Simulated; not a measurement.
# Ge4MoW: one candidate of a structure search

Where does this trial cell of Ge4MoW go when cell and atoms are let free?

Computed with an electronic-structure code (DFT PBE, scalar-relativistic, plane waves, PAW, unless a step's input says otherwise).

**1. The structure to begin with**

Symmetry: Cmmm, No. 65, orthorhombic system. The conventional cell has a = 5.053 Å, b = 8.809 Å, c = 5.053 Å, α = 90.00°, β = 90.00°, γ = 90.00°. Ge (site symmetry m2m) has 5 Ge at 2.85 to 2.97 Å and 3 W at 2.90 to 2.98 Å and 2 Mo at 2.90 Å as nearest neighbours. Ge (site symmetry m2m) is surrounded by 5 Ge at 2.85 to 2.97 Å and 3 Mo at 2.90 to 2.98 Å and 2 W at 2.90 Å. Mo (site symmetry mmm) is surrounded by 10 Ge at 2.90 to 2.98 Å. W (site symmetry mmm) has 10 Ge at 2.90 to 2.98 Å as nearest neighbours.

As a file:

```xyz
6
Lattice="2.5264 -4.4047 0.0000 2.5264 4.4047 0.0000 0.0000 0.0000 5.0528" Properties=species:S:1:pos:R:3 pbc="T T T"
Ge    2.5264   -1.4243    0.0000
Ge    2.5264    2.9804    2.5264
Ge    2.5264    1.4243    0.0000
Ge    2.5264   -2.9804    2.5264
Mo    2.5264    0.0000    2.5264
W     0.0000    0.0000    0.0000
```

The start is an ordering of an alloy on its end members' structure types: elements ordered on the sites of the Ge2Mo type, Mo/W on Mo (Cmmm, No. 65).

**2. Probe: one point on a coarse mesh**

input.yaml reads:

```yaml
crystal:
  lattice:
    - [2.52640489, -4.40470188, 0.0]
    - [2.52640489, 4.40470188, 0.0]
    - [0.0, 0.0, 5.05280978]
  atoms:
    - { symbol: Ge, position: [0.66167426, 0.33832574, 0.0] }
    - { symbol: Ge, position: [0.16167426, 0.83832574, 0.5] }
    - { symbol: Ge, position: [0.33832574, 0.66167426, 0.0] }
    - { symbol: Ge, position: [0.83832574, 0.16167426, 0.5] }
    - { symbol: Mo, position: [0.5, 0.5, 0.5] }
    - { symbol: W, position: [0.0, 0.0, 0.0] }
basis:
  ecutwfc: 420
kpoints:
  mp_grid: { grid: [4, 4, 4] }
hamiltonian:
  xc: pbe
scf:
  occupations: { method: gaussian, width: 0.1 }
  lower_state_search: "off"
output:
  forces: true
  stress: true
  eigenvalues: true
```

The run is started by

```
$ dft run input.yaml --threads 1 --pin off --max-ram 2560MiB --backend cpu --events-out ev --progress --plain --runs-dir out
```

Log, cut to the lines that bear on the results:

```text
[...]
SCF converged after 7 iterations
Free energy (F): -32519.455906 eV
[...]
E sigma→0 (E₀):  -32519.449158 eV
Entropy (-TS):   -0.013496 eV (-2.249 meV/atom)
Fermi energy:    13.171291 eV
[...]
--- Forces (eV/Å), atoms counted from 1 ---
  atom   1  Ge     0.00000000     0.38273543     0.00000000
  atom   2  Ge     0.00000000     0.38251282     0.00000000
  atom   3  Ge     0.00000000    -0.38273543     0.00000000
  atom   4  Ge     0.00000000    -0.38251282     0.00000000
  atom   5  Mo     0.00000000     0.00000000     0.00000000
  atom   6  W     -0.00000000     0.00000000     0.00000000
[...]
--- Stress (GPa, compression-positive) ---
      -20.762204       0.000000       0.000000
        0.000000     -20.846560       0.000000
        0.000000       0.000000     -20.474757
  P = ⅓ Tr σ = -20.6945 GPa (-206.945 kbar)
--- Band table (eV; the first three rows and the last of 21) ---
[...]
```

Wall time 7.8 s (1 thread of Intel Xeon at 2.70GHz, shared host); peak memory 0.46 GiB.

The probe gives pressure -20.7 GPa, largest force 0.38 eV/Å, gap on this mesh none (metal). A cheap, loose relaxation comes first.

[end of part 1 of 3]
